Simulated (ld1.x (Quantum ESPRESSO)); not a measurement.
# Cm: generating and testing an RRKJ potential, part 2 of 2

Aim: build the potential from the settings below, then test how well it stands in for the atom: other configurations, scattering, ghost states and the plane-wave cutoff that it needs.

ld1.x (Quantum ESPRESSO) 7.5; PBEsol, scalar-relativistic. The steps go on from the part before.

## 3. Configuration tests

Cm.test.in

```
 &input
   title='Cm', zed=96., rel=1, dft='PBESOL', iswitch=2,
   config='[Rn] 5f7 6d1 7s2 7p0'
 /
 &test
   file_pseudo='Cm.UPF', nconf=8,
   configts(1)='5f7 6s2 6p6 6d1 7s2 7p0',
   configts(2)='5f7 6s2 6p6 6d1 7s1 7p0',
   configts(3)='5f7 6s2 6p6 6d1 7s0 7p0',
   configts(4)='5f7 6s2 6p6 6d0 7s0 7p0',
   configts(5)='5f7 6s2 6p6 6d1 7s0 7p2',
   configts(6)='5f7 6s2 6p6 6d0 7s2 7p0',
   configts(7)='5f8 6s2 6p6 6d0 7s2 7p0',
   configts(8)='5f6 6s2 6p6 6d0 7s0 7p0'
 /
```

The run is started by

```sh
$ ld1.x < Cm.test.in > Cm.test.out
```

Cm.test.out, the pseudopotential blocks, each with the warnings that came before it:

```text
     Warning: convergence not achieved
     ---------------------- Testing the pseudopotential ----------------------

     Cm
     scalar relativistic calculation

     atomic number is 96.00   valence charge is 18.00
     dft =PBESOL   lsd =0 sic =0 latt =0  beta=0.20 tr2=1.0E-14
     mesh =1295 r(mesh) = 100.54967 xmin = -7.00 dx = 0.01250

     n l     nl             e AE (Ry)        e PS (Ry)    De AE-PS (Ry)
     4 3     5F   1( 7.00)       -0.50037       -0.50037        0.00000
     1 0     6S   1( 2.00)       -4.12400       -4.12401        0.00001
     2 1     6P   1( 6.00)       -1.90919       -1.90920        0.00000
     3 2     6D   1( 1.00)       -0.14932       -0.14932        0.00000
     2 0     7S   1( 2.00)       -0.33498       -0.36480        0.02982  !
     3 1     7P   1( 0.00)       -0.07955       -0.08060        0.00106

     eps = 1.2E-10  iter =201

     Etot =  -62436.475994 Ry,  -31218.237997 Ha, -849491.532050 eV
     Etotps =  -191.518154 Ry,     -95.759077 Ha,   -2605.737229 eV

     Ekin =     125.109377 Ry,      62.554688 Ha,    1702.199788 eV
     Encl =    -399.132903 Ry,    -199.566452 Ha,   -5430.479796 eV
     Ehrt =     173.467217 Ry,      86.733608 Ha,    2360.141715 eV
     Ecxc =     -19.582814 Ry,      -9.791407 Ha,    -266.437761 eV
     Epseu=     -71.379030 Ry,     -35.689515 Ha,    -971.161175 eV

     ---------------------- End of pseudopotential test ----------------------

     Warning: convergence not achieved
     ---------------------- Testing the pseudopotential ----------------------

     Cm
     [...]
     n l     nl             e AE (Ry)        e PS (Ry)    De AE-PS (Ry)
     4 3     5F   1( 7.00)       -0.97332       -0.99530        0.02197  !
     1 0     6S   1( 2.00)       -4.59854       -4.61932        0.02078  !
     2 1     6P   1( 6.00)       -2.38313       -2.40153        0.01841  !
     3 2     6D   1( 1.00)       -0.57819       -0.59044        0.01224  !
     2 0     7S   1( 1.00)       -0.72878       -0.77644        0.04765  !
     3 1     7P   1( 0.00)       -0.39938       -0.40727        0.00789  !

     eps = 5.4E-11  iter =201

     Etot =  -62435.948403 Ry,  -31217.974201 Ha, -849484.353814 eV
     Etotps =  -190.952010 Ry,     -95.476005 Ha,   -2598.034456 eV
     dEtot_ae =       0.527591 Ry
     dEtot_ps =       0.566143 Ry,   Delta E=      -0.038553 Ry

     [...]
     ---------------------- End of pseudopotential test ----------------------

     Warning: convergence not achieved
     ---------------------- Testing the pseudopotential ----------------------

     Cm
     [...]
     n l     nl             e AE (Ry)        e PS (Ry)    De AE-PS (Ry)
     4 3     5F   1( 7.00)       -1.51942       -1.57090        0.05148  !
     1 0     6S   1( 2.00)       -5.14766       -5.19581        0.04815  !
     2 1     6P   1( 6.00)       -2.92835       -2.97002        0.04167  !
     3 2     6D   1( 1.00)       -1.06583       -1.09489        0.02906  !
     2 0     7S   1( 0.00)       -1.16038       -1.23307        0.07269  !
     3 1     7P   1( 0.00)       -0.76060       -0.78093        0.02032  !

     eps = 5.4E-10  iter =201

     Etot =  -62435.007173 Ry,  -31217.503586 Ha, -849471.547726 eV
     Etotps =  -189.950733 Ry,     -94.975367 Ha,   -2584.411386 eV
     dEtot_ae =       1.468821 Ry
     dEtot_ps =       1.567421 Ry,   Delta E=      -0.098600 Ry

     [...]
     ---------------------- End of pseudopotential test ----------------------

     Warning: convergence not achieved
     ---------------------- Testing the pseudopotential ----------------------

     Cm
     [...]
     n l     nl             e AE (Ry)        e PS (Ry)    De AE-PS (Ry)
     4 3     5F   1( 7.00)       -2.25877       -2.31228        0.05351  !
     1 0     6S   1( 2.00)       -5.89396       -5.94541        0.05144  !
     2 1     6P   1( 6.00)       -3.65394       -3.70092        0.04698  !
     3 2     6D   1( 0.00)       -1.69603       -1.73036        0.03433  !
     2 0     7S   1( 0.00)       -1.69916       -1.79265        0.09350  !
     3 1     7P   1( 0.00)       -1.20874       -1.23572        0.02698  !

     eps = 3.0E-09  iter =201

     Etot =  -62433.632362 Ry,  -31216.816181 Ha, -849452.842467 eV
     Etotps =  -188.543588 Ry,     -94.271794 Ha,   -2565.266195 eV
     dEtot_ae =       2.843632 Ry
     dEtot_ps =       2.974566 Ry,   Delta E=      -0.130934 Ry

     [...]
     ---------------------- End of pseudopotential test ----------------------

     Warning: convergence not achieved
     ---------------------- Testing the pseudopotential ----------------------

     Cm
     [...]
     n l     nl             e AE (Ry)        e PS (Ry)    De AE-PS (Ry)
     4 3     5F   1( 7.00)       -0.72270       -0.75866        0.03596  !
     1 0     6S   1( 2.00)       -4.35025       -4.38301        0.03276  !
     2 1     6P   1( 6.00)       -2.13215       -2.15907        0.02692  !
     3 2     6D   1( 1.00)       -0.31462       -0.33068        0.01605  !
     2 0     7S   1( 0.00)       -0.46447       -0.51360        0.04912  !
     3 1     7P   1( 2.00)       -0.17560       -0.18486        0.00926  !

     eps = 3.0E-10  iter =201

     Etot =  -62435.931402 Ry,  -31217.965701 Ha, -849484.122497 eV
     Etotps =  -190.904989 Ry,     -95.452494 Ha,   -2597.394690 eV
     dEtot_ae =       0.544592 Ry
     dEtot_ps =       0.613165 Ry,   Delta E=      -0.068573 Ry

     [...]
     ---------------------- End of pseudopotential test ----------------------

     ---------------------- Testing the pseudopotential ----------------------

     Cm
     [...]
     n l     nl             e AE (Ry)        e PS (Ry)    De AE-PS (Ry)
     4 3     5F   1( 7.00)       -1.07381       -1.06898       -0.00483
     1 0     6S   1( 2.00)       -4.70284       -4.70011       -0.00273
     2 1     6P   1( 6.00)       -2.47852       -2.47939        0.00087
     3 2     6D   1( 0.00)       -0.64210       -0.64372        0.00162
     2 0     7S   1( 2.00)       -0.77627       -0.81732        0.04105  !
     3 1     7P   1( 0.00)       -0.42923       -0.43166        0.00243

     eps = 7.3E-15  iter =197

     Etot =  -62436.090791 Ry,  -31218.045396 Ha, -849486.291105 eV
     Etotps =  -191.131970 Ry,     -95.565985 Ha,   -2600.482933 eV
     dEtot_ae =       0.385202 Ry
     dEtot_ps =       0.386184 Ry,   Delta E=      -0.000981 Ry

     [...]
     ---------------------- End of pseudopotential test ----------------------

     Warning: convergence not achieved
     ---------------------- Testing the pseudopotential ----------------------

     Cm
     [...]
     n l     nl             e AE (Ry)        e PS (Ry)    De AE-PS (Ry)
     4 3     5F   1( 8.00)       -0.22714       -0.23004        0.00289
     1 0     6S   1( 2.00)       -3.87403       -3.87772        0.00369
     2 1     6P   1( 6.00)       -1.71635       -1.72590        0.00955  !
     3 2     6D   1( 0.00)       -0.07780       -0.08181        0.00401
     2 0     7S   1( 2.00)       -0.28935       -0.31210        0.02275  !
     3 1     7P   1( 0.00)       -0.06491       -0.06567        0.00076

     eps = 2.3E-11  iter =201

     Etot =  -62436.728500 Ry,  -31218.364250 Ha, -849494.967579 eV
     Etotps =  -191.766122 Ry,     -95.883061 Ha,   -2609.111011 eV
     dEtot_ae =      -0.252507 Ry
     dEtot_ps =      -0.247968 Ry,   Delta E=      -0.004538 Ry

     [...]
     ---------------------- End of pseudopotential test ----------------------

     Warning: convergence not achieved
     ---------------------- Testing the pseudopotential ----------------------

     Cm
     [...]
     n l     nl             e AE (Ry)        e PS (Ry)    De AE-PS (Ry)
     4 3     5F   1( 6.00)       -3.39346       -3.45663        0.06317  !
     1 0     6S   1( 2.00)       -6.98378       -7.04423        0.06045  !
     2 1     6P   1( 6.00)       -4.65328       -4.69895        0.04567  !
     3 2     6D   1( 0.00)       -2.51588       -2.54964        0.03376  !
     2 0     7S   1( 0.00)       -2.37145       -2.51240        0.14095  !
     3 1     7P   1( 0.00)       -1.77768       -1.81492        0.03724  !

     eps = 4.5E-11  iter =201

     Etot =  -62430.811277 Ry,  -31215.405639 Ha, -849414.459657 eV
     Etotps =  -185.667741 Ry,     -92.833870 Ha,   -2526.138304 eV
     dEtot_ae =       5.664716 Ry
     dEtot_ps =       5.850413 Ry,   Delta E=      -0.185697 Ry

     [...]
     ---------------------- End of pseudopotential test ----------------------
```

Energies count from the reference configuration 5f7 6s2 6p6 6d1 7s2 7p0; the error is all-electron less pseudo. A star marks tests that logged a warning.

```csv
valence configuration,charge,ΔE all-electron (eV),error AE − PS (meV)
5f7 6s2 6p6 6d1 7s1 7p0 *,+1,7.178,-525
5f7 6s2 6p6 6d1 7s0 7p0 *,+2,19.984,-1342
5f7 6s2 6p6 6d0 7s0 7p0 *,+3,38.690,-1781
5f7 6s2 6p6 6d1 7s0 7p2 *,0,7.410,-933
5f7 6s2 6p6 6d0 7s2 7p0,+1,5.241,-13
5f8 6s2 6p6 6d0 7s2 7p0 *,0,-3.436,-62
5f6 6s2 6p6 6d0 7s0 7p0 *,+4,77.072,-2527
```

## 4. Does it scatter like the atom?

Taken from the files of the generation run. The phase is arctan(r·u′/u) with u = r·R, unwrapped, with energies in Ry. A pole is an energy at which the radial function vanishes at the test radius. The pseudo phase is shifted by a multiple of π to meet the all-electron one at the reference energy. Levels narrower than the energy grid can be missing from the poles. The last column is the largest difference on the grid between −1 and +1 Ry.

```tsv
channel	radius (bohr)	reference (Ry)	poles AE	poles PS	window around the reference with phases within 0.05 rad (Ry)	largest difference near zero (rad)
s	3.42	-4.12	-4.11, 1.07	-4.11, 0.81	below -0.8	0.253
p	3.42	-1.91	-1.85, 2.47	-1.85, 2.37	below 0.3	0.064
d	3.42	-0.15	0.39, 4.63	0.39, 4.39	below 1.9	0.001
f	3.42	-0.50	-0.47, 2.82	-0.47, 2.80	below 5.0	0.004
```

Phases (rad) along the scan:

```
E (Ry)    s AE    s PS    d AE    d PS
 -6.00   1.443   1.443   1.450   1.450
 -5.48   1.435   1.435   1.444   1.444
 -4.96   1.427   1.427   1.437   1.437
 -4.44   1.413   1.413   1.429   1.429
 -3.92  -1.724  -1.724   1.420   1.420
 -3.40  -1.746  -1.747   1.408   1.408
 -2.88  -1.768  -1.769   1.392   1.392
 -2.36  -1.799  -1.799   1.371   1.371
 -1.84  -1.847  -1.848   1.340   1.340
 -1.32  -1.939  -1.945   1.285   1.285
 -0.80  -2.204  -2.247   1.149   1.149
 -0.28  -3.568  -3.821   0.096   0.096
  0.24  -4.462  -4.535  -1.491  -1.491
  0.76  -4.654  -4.701  -1.693  -1.694
  1.28  -4.744  -4.795  -1.844  -1.849
  1.80  -4.812  -4.890  -2.181  -2.214
  2.32  -4.890  -5.072  -3.642  -3.765
  2.84  -5.026  -5.965  -4.388  -4.423
  3.36  -5.464  -7.431  -4.565  -4.584
  3.88  -7.039  -7.683  -4.644  -4.661
  4.40  -7.557  -7.774  -4.694  -4.713
  4.92  -7.698  -7.827  -4.734  -4.758
```

## 5. Cutoff and ghost test in a Bessel basis

A separate test, outside the generator: the pseudo-atom's Hamiltonian at the reference potential is diagonalised in spherical Bessel functions j_l(qr) that vanish at 20 bohr, with q² up to the cutoff.

All-electron valence levels (Ry): 6p -1.9092, 7p -0.0795, 6d -0.1493, 5f -0.5004, 6s -4.1240, 7s -0.3350. The lowest levels of each channel (Ry) by cutoff; the last column sums, over occupied levels, occupation times the distance from the level at 400 Ry. A positive value at high cutoff is not a bound level.

| cutoff (Ry) | p #1 | p #2 | d #1 | f #1 | s #1 | s #2 | Σ f·Δε (mRy) |
| --- | --- | --- | --- | --- | --- | --- | --- |
| 8 | -1.7036 | -0.0685 | -0.1399 | 0.0976 | -3.7486 | -0.3269 | 6256.7 |
| 21 | -1.8374 | -0.0755 | -0.1493 | 0.0975 | -4.0965 | -0.3598 | 4682.4 |
| 50 | -1.9090 | -0.0805 | -0.1493 | 0.0973 | -4.1224 | -0.3644 | 4190.5 |
| 90 | -1.9092 | -0.0805 | -0.1493 | -0.3513 | -4.1239 | -0.3648 | 1045.3 |
| 160 | -1.9092 | -0.0805 | -0.1493 | -0.4996 | -4.1240 | -0.3648 | 6.4 |
| 180 | -1.9092 | -0.0805 | -0.1493 | -0.4997 | -4.1240 | -0.3648 | 6.1 |
| 260 | -1.9092 | -0.0805 | -0.1493 | -0.5004 | -4.1240 | -0.3648 | 0.8 |
| 350 | -1.9092 | -0.0805 | -0.1493 | -0.5005 | -4.1240 | -0.3648 | 0.1 |
| 400 | -1.9092 | -0.0805 | -0.1493 | -0.5006 | -4.1240 | -0.3648 | 0.0 |

The sum stays within 10 mRy from 160 Ry and within 1 mRy from 260 Ry. The sum leaves out empty levels, which can need more. Ghost test: no level below the all-electron spectrum of its channel (p, d, f, s tested).

## 6. What came out

The summary covers parts 1 to 2.

| quantity | value |
| --- | --- |
| cutoffs for 10 and 1 mRy, occupied levels | 160 Ry and 260 Ry |
| bound ghosts | none found |
| largest miss of a reference level | 406 meV (7s) |
| largest test error (AE − PS) | -2527 meV, for 5f6 6s2 6p6 6d0 7s0 7p0 (one of 7 tests with a warning) |
| largest phase difference near zero energy, channels read | 0.253 rad |

Already in the reference configuration the 7s level is off by 406 meV; it has no partial wave or projector of its own. By total energies transferability is poor: the largest error is 2527 meV on 77.1 eV, for 5f6 6s2 6p6 6d0 7s0 7p0. That test lies far up in energy; among those under 40 eV, nearer to bonding, the largest error is 1781 meV. It counts as very hard, with 160 Ry needed at the looser tolerance. The slowest occupied level is 5f: taken alone it needs 160 Ry to come within 1 mRy, against 60 Ry for 6s. No bound ghost shows below the valence levels. Of the channels read, s scatters worst near zero energy, by up to 0.25 rad. All of this concerns the isolated atom, not yet a solid.

Timing: the calculation behind this took 4.7 s (wall time) on one thread of Intel Xeon 6975P-C. The machine was shared with other jobs, which can slow a run.
